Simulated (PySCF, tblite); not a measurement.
# C6H9O2−: tautomers, NMR shifts, electronic excitations

Aim: compute the tautomers, NMR shifts, electronic excitations of C6H9O2− (`C=CC[C@H](C)C(=O)[O-]`).

Programs: tblite 0.8.0 and PySCF 2.14.0, with routines of our own; each step states its level. All values are computed. Atoms count from 0.

## 1. The starting structure

17 atoms, charge -1, multiplicity 1; geometry from: start built from the parent or by distance geometry.

## 2. Relaxing the molecule with GFN2-xTB

Job settings and geometry (Å):

```
{"job": {"kind": "relax", "xc": "GFN2-xTB", "basis": "xTB"}, "charge": -1, "multiplicity": 1}
C     -2.538300    -0.477100    -0.497500
C     -1.406300    -0.961000    -0.067200
C     -0.037700    -0.713000    -0.681200
C      0.919500     0.012600     0.242700
C      0.478000     1.406100     0.644500
C      2.254900    -0.018300    -0.492400
O      2.958900    -1.053100    -0.307200
O      2.535900     1.003300    -1.189400
H     -2.577700     0.169900    -1.363800
H     -3.497400    -0.699800     0.015700
H     -1.396800    -1.618300     0.824500
H      0.344800    -1.681300    -0.999800
H     -0.191500    -0.114300    -1.586500
H      1.044400    -0.584700     1.179200
H      0.235100     2.023800    -0.253500
H     -0.413800     1.391700     1.293300
H      1.274000     1.937700     1.185200
```

Launch:

```bash
> OMP_NUM_THREADS=1 python redox_run.py task.json out
```

This one command runs all jobs of the session in turn.

The program printed:

```text
step      E/eV     max force
  0    -701.04595    2.595
  1    -701.18875    1.599
  2    -701.22586    0.532
  3    -701.23672    0.305
  4    -701.24343    0.261
  5    -701.24916    0.238
  6    -701.25346    0.187
  7    -701.25640    0.090
  8    -701.25730    0.071
  9    -701.25802    0.060
 10    -701.25856    0.056
 11    -701.25909    0.055
 12    -701.25963    0.051
 13    -701.26031    0.064
 14    -701.26119    0.073
 15    -701.26228    0.088
 16    -701.26339    0.095
 17    -701.26429    0.072
 18    -701.26500    0.056
 19    -701.26567    0.067
 20    -701.26637    0.074
 21    -701.26706    0.075
 22    -701.26769    0.069
 23    -701.26826    0.057
 24    -701.26882    0.060
 25    -701.26937    0.064
 26    -701.26988    0.058
 27    -701.27037    0.066
 28    -701.27096    0.069
 29    -701.27177    0.102
 30    -701.27273    0.111
 31    -701.27356    0.072
 32    -701.27403    0.050
 33    -701.27429    0.044
 34    -701.27453    0.048
 35    -701.27478    0.041
 36    -701.27503    0.037
 37    -701.27525    0.032
 38    -701.27546    0.044
 39    -701.27571    0.048
 40    -701.27596    0.043
 41    -701.27619    0.064
 42    -701.27645    0.050
 43    -701.27680    0.040
 44    -701.27717    0.047
 45    -701.27758    0.055
 46    -701.27797    0.049
 47    -701.27825    0.042
 48    -701.27843    0.032
 49    -701.27858    0.032
 50    -701.27876    0.041
 51    -701.27896    0.036
 52    -701.27912    0.036
 53    -701.27927    0.034
 54    -701.27941    0.035
 55    -701.27962    0.030
 56    -701.27977    0.029
 57    -701.27990    0.027
 58    -701.27998    0.021
 59    -701.28006    0.021
 60    -701.28014    0.021
 61    -701.28021    0.016
 62    -701.28026    0.014
 63    -701.28030    0.016
 64    -701.28034    0.013
 65    -701.28038    0.013
 66    -701.28042    0.014
 67    -701.28046    0.018
 68    -701.28052    0.022
 69    -701.28059    0.022
 70    -701.28066    0.021
 71    -701.28074    0.024
 72    -701.28082    0.026
 73    -701.28093    0.025
 74    -701.28105    0.026
 75    -701.28119    0.028
 76    -701.28131    0.029
 77    -701.28144    0.027
 78    -701.28159    0.029
 79    -701.28174    0.029
 80    -701.28184    0.024
 81    -701.28191    0.021
 82    -701.28199    0.021
 83    -701.28207    0.022
 84    -701.28213    0.012
 85    -701.28216    0.011
 86    -701.28218    0.012
 87    -701.28221    0.013
 88    -701.28225    0.015
 89    -701.28230    0.014
 90    -701.28233    0.014
 91    -701.28236    0.012
 92    -701.28238    0.010
```

Along the way: (not every step is listed)

| step | energy from step 0 (eV) | largest force (eV/Å) |
| --- | --- | --- |
| 0 | 0.0000 | 2.5946 |
| 1 | -0.1428 | 1.5992 |
| 2 | -0.1799 | 0.5317 |
| 3 | -0.1908 | 0.3051 |
| 4 | -0.1975 | 0.2613 |
| 5 | -0.2032 | 0.2381 |
| 6 | -0.2075 | 0.1865 |
| 7 | -0.2105 | 0.0899 |
| 8 | -0.2114 | 0.0709 |
| 15 | -0.2163 | 0.0882 |
| 22 | -0.2217 | 0.0693 |
| 29 | -0.2258 | 0.1021 |
| 36 | -0.2291 | 0.0374 |
| 43 | -0.2309 | 0.0398 |
| 50 | -0.2328 | 0.0414 |
| 57 | -0.2340 | 0.0274 |
| 64 | -0.2344 | 0.0128 |
| 71 | -0.2348 | 0.0241 |
| 78 | -0.2356 | 0.0288 |
| 85 | -0.2362 | 0.0112 |
| 87 | -0.2363 | 0.0135 |
| 88 | -0.2363 | 0.0148 |
| 89 | -0.2364 | 0.0140 |
| 90 | -0.2364 | 0.0140 |
| 91 | -0.2364 | 0.0123 |
| 92 | -0.2364 | 0.0099 |

Distances of close pairs at the start and the end, largest changes first:

| bond | before (Å) | after (Å) | change (Å) |
| --- | --- | --- | --- |
| C3–C5 | 1.525 | 1.605 | +0.081 |
| C5–O7 | 1.268 | 1.235 | -0.033 |
| C1–C2 | 1.520 | 1.487 | -0.033 |
| C0–H9 | 1.110 | 1.080 | -0.030 |
| C5–O6 | 1.265 | 1.237 | -0.028 |
| C4–H14 | 1.117 | 1.089 | -0.028 |
| C1–H10 | 1.108 | 1.085 | -0.023 |
| C2–C3 | 1.515 | 1.537 | +0.022 |

The end geometry stands in the next job.

## 3. Infrared spectrum with GFN2-xTB

Job settings and geometry (Å):

```
{"job": {"kind": "ir", "xc": "GFN2-xTB", "basis": "xTB"}, "charge": -1, "multiplicity": 1}
C     -2.535016    -0.449118    -0.360339
C     -1.375214    -1.010545    -0.058131
C     -0.076511    -0.715767    -0.720581
C      0.890456    -0.004533     0.239168
C      0.427179     1.407490     0.559451
C      2.327898    -0.001988    -0.475405
O      2.987645    -1.031806    -0.290880
O      2.600393     1.000652    -1.142637
H     -2.625712     0.258132    -1.169534
H     -3.443946    -0.666045     0.181465
H     -1.321144    -1.711694     0.767938
H      0.399180    -1.651547    -1.030766
H     -0.225817    -0.090264    -1.603463
H      0.981903    -0.600065     1.155324
H      0.601217     2.034540    -0.313634
H     -0.633044     1.439634     0.822198
H      1.006538     1.816983     1.386400
```

The program printed:

```text
mode    cm-1     km/mol
  1     -10.9      0.11
  2      61.7      2.43
  3      84.6      1.55
  4     148.3      3.43
  5     167.6      6.75
  6     242.1      0.99
  7     298.2      7.79
  8     333.4      2.09
  9     417.8      3.70
 10     510.1      1.44
 11     603.8      7.32
 12     672.9     24.80
 13     729.7     42.91
 14     796.0    226.03
 15     857.5     18.42
 16     895.7      2.40
 17     925.1     18.02
 18     961.7      1.47
 19    1016.2      6.71
 20    1025.7      0.15
 21    1054.4      3.82
 22    1131.1      2.98
 23    1157.4     13.56
 24    1202.5      5.47
 25    1214.5      9.06
 26    1275.3     42.50
 27    1299.9    100.47
 28    1310.7    293.99
 29    1331.9     31.75
 30    1394.9     13.70
 31    1423.5     13.74
 32    1475.0      0.32
 33    1496.4      1.66
 34    1510.6      2.65
 35    1698.2     68.99
 36    1794.7    621.29
 37    2911.3     80.44
 38    2939.3     35.37
 39    2949.1     92.87
 40    2974.3     37.21
 41    3005.2     71.70
 42    3017.6     15.44
 43    3022.9     87.49
 44    3063.0     83.11
 45    3094.5     88.97
ZPE 355.932  H(298)-E 382.876  G(298)-E 265.585 kJ/mol  S 393.40 J/(mol K)
```

The strongest bands and the atoms that carry them (share of the mass-weighted mode):

| cm⁻¹ | km/mol | atoms |
| --- | --- | --- |
| 796 | 226.0 | C5 34 %, C3 20 %, O7 13 %, O6 11 % |
| 1300 | 100.5 | H10 43 % |
| 1311 | 294.0 | O6 21 %, C5 20 %, O7 18 % |
| 1795 | 621.3 | C5 70 %, O7 15 %, O6 14 % |
| 2949 | 92.9 | H15 91 % |
| 3023 | 87.5 | H10 85 % |
| 3063 | 83.1 | H9 84 % |
| 3094 | 89.0 | H8 85 % |

## 4. Geometry optimisation at PBE0-D3(BJ)/def2-SVP

Settings changed since step 3:

```diff
@@ -1,2 +1,2 @@
-{"job": {"kind": "ir", "xc": "GFN2-xTB", "basis": "xTB"}, "charge": -1, "multiplicity": 1}
+{"job": {"xc": "PBE0", "basis": "def2-SVP", "d3": "d3bj", "grid": 1, "kind": "geom"}, "charge": -1, "multiplicity": 1}
 C     -2.535016    -0.449118    -0.360339
```

The program printed:

```text
step   0  E = -383.82077078  max force = 0.012910
step   1  E = -383.82320442  max force = 0.003010
step   2  E = -383.82342869  max force = 0.001442
step   3  E = -383.82397906  max force = 0.003460
step   4  E = -383.82418954  max force = 0.002202
step   5  E = -383.82459372  max force = 0.007196
step   6  E = -383.82500807  max force = 0.007042
step   7  E = -383.82417916  max force = 0.011401
step   8  E = -383.82582308  max force = 0.004229
step   9  E = -383.82593557  max force = 0.003040
step  10  E = -383.82614949  max force = 0.001921
step  11  E = -383.82623538  max force = 0.002033
step  12  E = -383.82630593  max force = 0.001379
step  13  E = -383.82634227  max force = 0.000810
step  14  E = -383.82636210  max force = 0.000699
step  15  E = -383.82637667  max force = 0.000509
step  16  E = -383.82638626  max force = 0.000411
optimisation converged
```

Wall time 5.3 min (1 thread of Arm Neoverse N1, shared host); peak memory 0.71 GiB.

Along the way: (the energy doesn't fall at every step)

| step | energy from step 0 (eV) | largest force component (eV/Å) |
| --- | --- | --- |
| 0 | 0.0000 | 0.6639 |
| 1 | -0.0662 | 0.1548 |
| 2 | -0.0723 | 0.0742 |
| 3 | -0.0873 | 0.1779 |
| 4 | -0.0930 | 0.1132 |
| 5 | -0.1040 | 0.3700 |
| 6 | -0.1153 | 0.3621 |
| 7 | -0.0927 | 0.5863 |
| 8 | -0.1375 | 0.2175 |
| 9 | -0.1405 | 0.1563 |
| 10 | -0.1464 | 0.0988 |
| 11 | -0.1487 | 0.1045 |
| 12 | -0.1506 | 0.0709 |
| 13 | -0.1516 | 0.0417 |
| 14 | -0.1521 | 0.0359 |
| 15 | -0.1525 | 0.0262 |
| 16 | -0.1528 | 0.0211 |

Close pairs (by a distance rule), those that changed most:

| bond | before (Å) | after (Å) | change (Å) |
| --- | --- | --- | --- |
| C3–C5 | 1.605 | 1.582 | -0.023 |
| C0–H8 | 1.079 | 1.096 | +0.017 |
| C1–H10 | 1.085 | 1.101 | +0.016 |
| C4–H14 | 1.089 | 1.104 | +0.015 |
| C0–C1 | 1.324 | 1.338 | +0.015 |
| C0–H9 | 1.080 | 1.095 | +0.015 |
| C3–H13 | 1.097 | 1.110 | +0.013 |
| C2–H12 | 1.092 | 1.105 | +0.013 |

The next job starts from the end point, and lists it.

| at the end point | value |
| --- | --- |
| point group (found at 0.08 Å tolerance) | C1 |
| rotational constants (GHz, main isotopes) | 4.240, 1.154, 0.956 |

## 5. Single point (C6H9O2−): wB97X-D3(BJ)/ma-def2-SVP

Geometry: PBE0-D3(BJ)/def2-SVP.

Job settings and geometry (Å):

```
{"job": {"kind": "sp", "xc": "wB97X", "basis": "ma-def2-SVP", "d3": "d3bj", "grid": 2}, "charge": -1, "multiplicity": 1}
C     -2.574010    -0.710205    -0.527719
C     -1.366213    -1.050934    -0.063195
C     -0.046116    -0.713576    -0.658438
C      0.857274     0.121080     0.252015
C      0.397967     1.560368     0.404082
C      2.364816     0.009491    -0.214707
O      2.681146    -1.085672    -0.720773
O      3.067758     1.011127     0.007928
H     -2.680386    -0.126136    -1.448799
H     -3.495241    -0.995564    -0.009710
H     -1.319825    -1.625216     0.874528
H      0.546986    -1.622851    -0.866946
H     -0.185156    -0.193054    -1.623321
H      0.844943    -0.356032     1.253794
H      0.360807     2.056816    -0.580901
H     -0.604795     1.641045     0.861070
H      1.133857     2.110075     1.006489
```

The program printed:

```text
coarse grid: 14272 points
cycle   1  E = -384.1376726754  dE =  1.179e+00  |g| = 1.046e+00  |ddm| = 4.987e+00
cycle   2  E = -384.0942579019  dE =  4.341e-02  |g| = 1.248e+00  |ddm| = 6.147e+00
cycle   3  E = -384.3682323087  dE = -2.740e-01  |g| = 5.803e-02  |ddm| = 4.150e+00
cycle   4  E = -384.3691503671  dE = -9.181e-04  |g| = 3.210e-02  |ddm| = 2.500e-01
cycle   5  E = -384.3694425253  dE = -2.922e-04  |g| = 7.272e-03  |ddm| = 8.712e-02
cycle   6  E = -384.3694607543  dE = -1.823e-05  |g| = 2.302e-03  |ddm| = 2.862e-02
cycle   7  E = -384.3694628530  dE = -2.099e-06  |g| = 1.069e-03  |ddm| = 1.029e-02
final grid: 138016 points
cycle   8  E = -384.4356606487  dE = -2.355e-05  |g| = 6.424e-03  |ddm| = 5.457e-02
cycle   9  E = -384.4356593120  dE =  1.337e-06  |g| = 7.270e-03  |ddm| = 2.315e-02
cycle  10  E = -384.4356686434  dE = -9.331e-06  |g| = 3.713e-04  |ddm| = 1.389e-02
cycle  11  E = -384.4356686741  dE = -3.076e-08  |g| = 2.043e-04  |ddm| = 1.441e-03
cycle  12  E = -384.4356686846  dE = -1.048e-08  |g| = 7.813e-05  |ddm| = 6.623e-04
cycle  13  E = -384.4356686859  dE = -1.268e-09  |g| = 1.924e-05  |ddm| = 2.029e-04
converged SCF energy = -384.4356686859
```

Run time: 28 s. Hardware: 1 thread of Arm Neoverse N1, shared host; peak memory 0.72 GiB.

## 6. Single point (C₆H₉O₂−): wB97X-D3(BJ)/ma-def2-SVP in benzonitrile

Geometry: PBE0-D3(BJ)/def2-SVP.

Settings changed since step 5:

```diff
@@ -1,2 +1,2 @@
-{"job": {"kind": "sp", "xc": "wB97X", "basis": "ma-def2-SVP", "d3": "d3bj", "grid": 2}, "charge": -1, "multiplicity": 1}
+{"job": {"kind": "sp", "xc": "wB97X", "basis": "ma-def2-SVP", "d3": "d3bj", "grid": 2, "solvent": "benzonitrile"}, "charge": -1, "multiplicity": 1}
 C     -2.574010    -0.710205    -0.527719
```

The program printed:

```text
final grid: 138016 points
cycle   1  E = -384.5323039554  dE = -4.320e-03  |g| = 3.522e-02  |ddm| = 1.409e+00
cycle   2  E = -384.5327686645  dE = -4.647e-04  |g| = 2.683e-02  |ddm| = 2.831e-01
cycle   3  E = -384.5329279182  dE = -1.593e-04  |g| = 8.253e-03  |ddm| = 7.295e-02
cycle   4  E = -384.5329688902  dE = -4.097e-05  |g| = 2.549e-03  |ddm| = 6.818e-02
cycle   5  E = -384.5329719081  dE = -3.018e-06  |g| = 6.577e-04  |ddm| = 1.198e-02
cycle   6  E = -384.5329721997  dE = -2.917e-07  |g| = 3.227e-04  |ddm| = 4.153e-03
cycle   7  E = -384.5329722445  dE = -4.478e-08  |g| = 1.320e-04  |ddm| = 1.585e-03
cycle   8  E = -384.5329722511  dE = -6.602e-09  |g| = 4.752e-05  |ddm| = 6.038e-04
converged SCF energy = -384.5329722511
```

Run time: 29 s. Hardware: 1 thread of Arm Neoverse N1, shared host; peak memory 0.87 GiB.

## 7. Geometry optimisation with GFN2-xTB

This step treats C6H9O2−, `C=CC/C(C)=C(/[O-])O`.

Job settings and geometry (Å):

```
{"job": {"kind": "relax", "xc": "GFN2-xTB", "basis": "xTB"}, "charge": -1, "multiplicity": 1}
C      2.655200     0.008100    -0.993000
C      1.364900    -0.413500    -1.100700
C      0.498500    -0.733100     0.100100
C     -0.789900     0.119000     0.058200
C     -0.588900     1.544600     0.488000
C     -2.016300    -0.403300    -0.241400
O     -3.112700     0.196900    -0.268900
O     -1.990200    -1.734000    -0.563400
H      3.116400     0.178600    -0.026100
H      3.206600     0.214100    -1.877500
H      0.916700    -0.583100    -2.062100
H      0.259200    -1.807100     0.086300
H      0.997100    -0.545200     1.059800
H     -1.507900     2.121600     0.515400
H     -0.130000     1.620500     1.468300
H      0.064500     2.055600    -0.218300
H     -2.957100    -1.815600    -0.738500
```

The program printed:

```text
step      E/eV     max force
  0    -699.87591    2.506
  1    -700.01934    1.897
  2    -700.07602    0.740
  3    -700.10123    0.385
  4    -700.12853    0.286
  5    -700.13752    0.243
  6    -700.14519    0.263
  7    -700.15014    0.209
  8    -700.15328    0.124
  9    -700.15454    0.104
 10    -700.15543    0.075
 11    -700.15658    0.086
 12    -700.15791    0.094
 13    -700.15942    0.106
 14    -700.16081    0.089
 15    -700.16193    0.073
 16    -700.16275    0.065
 17    -700.16338    0.061
 18    -700.16393    0.049
 19    -700.16443    0.058
 20    -700.16482    0.050
 21    -700.16513    0.044
 22    -700.16539    0.044
 23    -700.16563    0.038
 24    -700.16582    0.034
 25    -700.16601    0.031
 26    -700.16628    0.064
 27    -700.16673    0.094
 28    -700.16742    0.101
 29    -700.16823    0.069
 30    -700.16896    0.058
 31    -700.16950    0.052
 32    -700.16995    0.068
 33    -700.17044    0.048
 34    -700.17091    0.057
 35    -700.17137    0.055
 36    -700.17186    0.077
 37    -700.17232    0.067
 38    -700.17271    0.043
 39    -700.17305    0.044
 40    -700.17342    0.073
 41    -700.17391    0.089
 42    -700.17448    0.067
 43    -700.17505    0.057
 44    -700.17563    0.058
 45    -700.17619    0.087
 46    -700.17665    0.077
 47    -700.17701    0.052
 48    -700.17731    0.048
 49    -700.17767    0.068
 50    -700.17818    0.094
 51    -700.17880    0.080
 52    -700.17936    0.057
 53    -700.17987    0.058
 54    -700.18042    0.101
 55    -700.18106    0.130
 56    -700.18179    0.086
 57    -700.18237    0.053
 58    -700.18262    0.049
 59    -700.18320    0.080
 60    -700.18372    0.074
 61    -700.18423    0.052
 62    -700.18456    0.053
 63    -700.18478    0.038
 64    -700.18495    0.033
 65    -700.18510    0.028
 66    -700.18520    0.024
 67    -700.18529    0.026
 68    -700.18540    0.024
 69    -700.18551    0.029
 70    -700.18561    0.027
 71    -700.18568    0.021
 72    -700.18574    0.019
 73    -700.18580    0.017
 74    -700.18585    0.019
 75    -700.18589    0.020
 76    -700.18593    0.019
 77    -700.18597    0.016
 78    -700.18601    0.015
 79    -700.18604    0.016
 80    -700.18608    0.013
 81    -700.18612    0.018
 82    -700.18619    0.025
 83    -700.18631    0.032
 84    -700.18645    0.043
 85    -700.18659    0.040
 86    -700.18670    0.024
 87    -700.18678    0.021
 88    -700.18683    0.020
 89    -700.18689    0.023
 90    -700.18694    0.026
 91    -700.18703    0.025
 92    -700.18714    0.027
 93    -700.18729    0.031
 94    -700.18745    0.037
 95    -700.18765    0.034
 96    -700.18788    0.036
 97    -700.18809    0.032
 98    -700.18821    0.017
 99    -700.18826    0.015
100    -700.18829    0.014
101    -700.18832    0.013
102    -700.18834    0.012
103    -700.18836    0.011
104    -700.18837    0.011
105    -700.18839    0.011
106    -700.18841    0.012
107    -700.18843    0.008
```

Step by step: (not every step is listed)

| step | energy from step 0 (eV) | largest force (eV/Å) |
| --- | --- | --- |
| 0 | 0.0000 | 2.5058 |
| 1 | -0.1434 | 1.8971 |
| 2 | -0.2001 | 0.7397 |
| 3 | -0.2253 | 0.3851 |
| 4 | -0.2526 | 0.2863 |
| 5 | -0.2616 | 0.2427 |
| 6 | -0.2693 | 0.2626 |
| 7 | -0.2742 | 0.2090 |
| 8 | -0.2774 | 0.1236 |
| 17 | -0.2875 | 0.0609 |
| 26 | -0.2904 | 0.0644 |
| 35 | -0.2955 | 0.0551 |
| 44 | -0.2997 | 0.0582 |
| 53 | -0.3040 | 0.0579 |
| 62 | -0.3087 | 0.0533 |
| 71 | -0.3098 | 0.0214 |
| 80 | -0.3102 | 0.0132 |
| 89 | -0.3110 | 0.0234 |
| 98 | -0.3123 | 0.0172 |
| 102 | -0.3124 | 0.0124 |
| 103 | -0.3125 | 0.0106 |
| 104 | -0.3125 | 0.0108 |
| 105 | -0.3125 | 0.0112 |
| 106 | -0.3125 | 0.0116 |
| 107 | -0.3125 | 0.0083 |

Close pairs (by a distance rule), those that changed most:

| bond | before (Å) | after (Å) | change (Å) |
| --- | --- | --- | --- |
| C5–O7 | 1.369 | 1.433 | +0.064 |
| C2–C3 | 1.545 | 1.509 | -0.036 |
| C0–C1 | 1.362 | 1.329 | -0.033 |
| C1–C2 | 1.515 | 1.490 | -0.025 |
| O7–H16 | 0.986 | 0.965 | -0.021 |
| C0–H9 | 1.062 | 1.081 | +0.019 |
| C4–H14 | 1.085 | 1.098 | +0.013 |
| C2–H11 | 1.100 | 1.091 | -0.009 |

The next job starts from the end point, and lists it.

## 8. Vibrational analysis with GFN2-xTB

Job settings and geometry (Å):

```
{"job": {"kind": "ir", "xc": "GFN2-xTB", "basis": "xTB"}, "charge": -1, "multiplicity": 1}
C      2.374492     0.176642    -1.064271
C      1.289737    -0.587726    -0.994402
C      0.510039    -0.857105     0.246043
C     -0.677852     0.071003     0.172440
C     -0.436249     1.507409     0.533429
C     -1.888808    -0.317623    -0.319302
O     -2.940917     0.349267    -0.454713
O     -1.987773    -1.699526    -0.687096
H      2.847567     0.567363    -0.175856
H      2.829873     0.460716    -2.002691
H      0.830948    -0.953080    -1.904779
H      0.168265    -1.893221     0.273445
H      1.113435    -0.646110     1.137722
H     -1.351140     2.068438     0.357737
H     -0.153521     1.621714     1.588742
H      0.368807     1.948948    -0.067919
H     -2.910899    -1.793048    -0.952443
```

The program printed:

```text
mode    cm-1     km/mol
  1      53.3      2.06
  2      85.4      4.36
  3     142.2      0.61
  4     162.2      0.30
  5     193.1      2.24
  6     228.5      3.90
  7     306.3      8.66
  8     339.4     53.93
  9     420.2     32.75
 10     422.6     52.55
 11     484.1     20.10
 12     531.6      2.60
 13     626.8     98.43
 14     637.1      2.24
 15     756.7     20.87
 16     815.9     34.47
 17     904.6      0.44
 18     936.7    140.75
 19     958.6      4.94
 20     990.7      4.94
 21    1027.5    188.30
 22    1056.3      3.78
 23    1084.9    101.46
 24    1142.8      7.58
 25    1193.5     13.80
 26    1249.2      8.17
 27    1256.2      1.51
 28    1291.8      4.86
 29    1373.9     95.57
 30    1391.7     47.03
 31    1425.7     34.35
 32    1465.2      6.21
 33    1498.8      0.46
 34    1521.6     18.93
 35    1668.6    308.91
 36    1736.6    799.69
 37    2847.0    133.78
 38    2882.7     59.36
 39    2892.2    192.05
 40    2966.6     63.13
 41    3030.7     34.78
 42    3036.7     64.97
 43    3051.9     80.57
 44    3073.5    134.95
 45    3531.4      6.37
ZPE 351.062  H(298)-E 378.313  G(298)-E 262.713 kJ/mol  S 387.73 J/(mol K)
```

The strongest bands and the atoms that carry them (share of the mass-weighted mode):

| cm⁻¹ | km/mol | atoms |
| --- | --- | --- |
| 937 | 140.8 | C5 22 %, H13 19 %, C4 13 %, O7 12 % |
| 1028 | 188.3 | C5 20 %, H13 17 %, C4 15 %, H15 12 % |
| 1085 | 101.5 | H11 20 %, H12 13 %, C2 12 %, H10 10 % |
| 1669 | 308.9 | C1 48 %, C0 39 % |
| 1737 | 799.7 | C5 59 %, C3 23 %, O6 11 % |
| 2847 | 133.8 | H14 58 %, H15 34 % |
| 2892 | 192.1 | H15 44 %, H14 29 %, H12 22 % |
| 3074 | 134.9 | H8 83 % |

(Continued in part 2 of 4.)
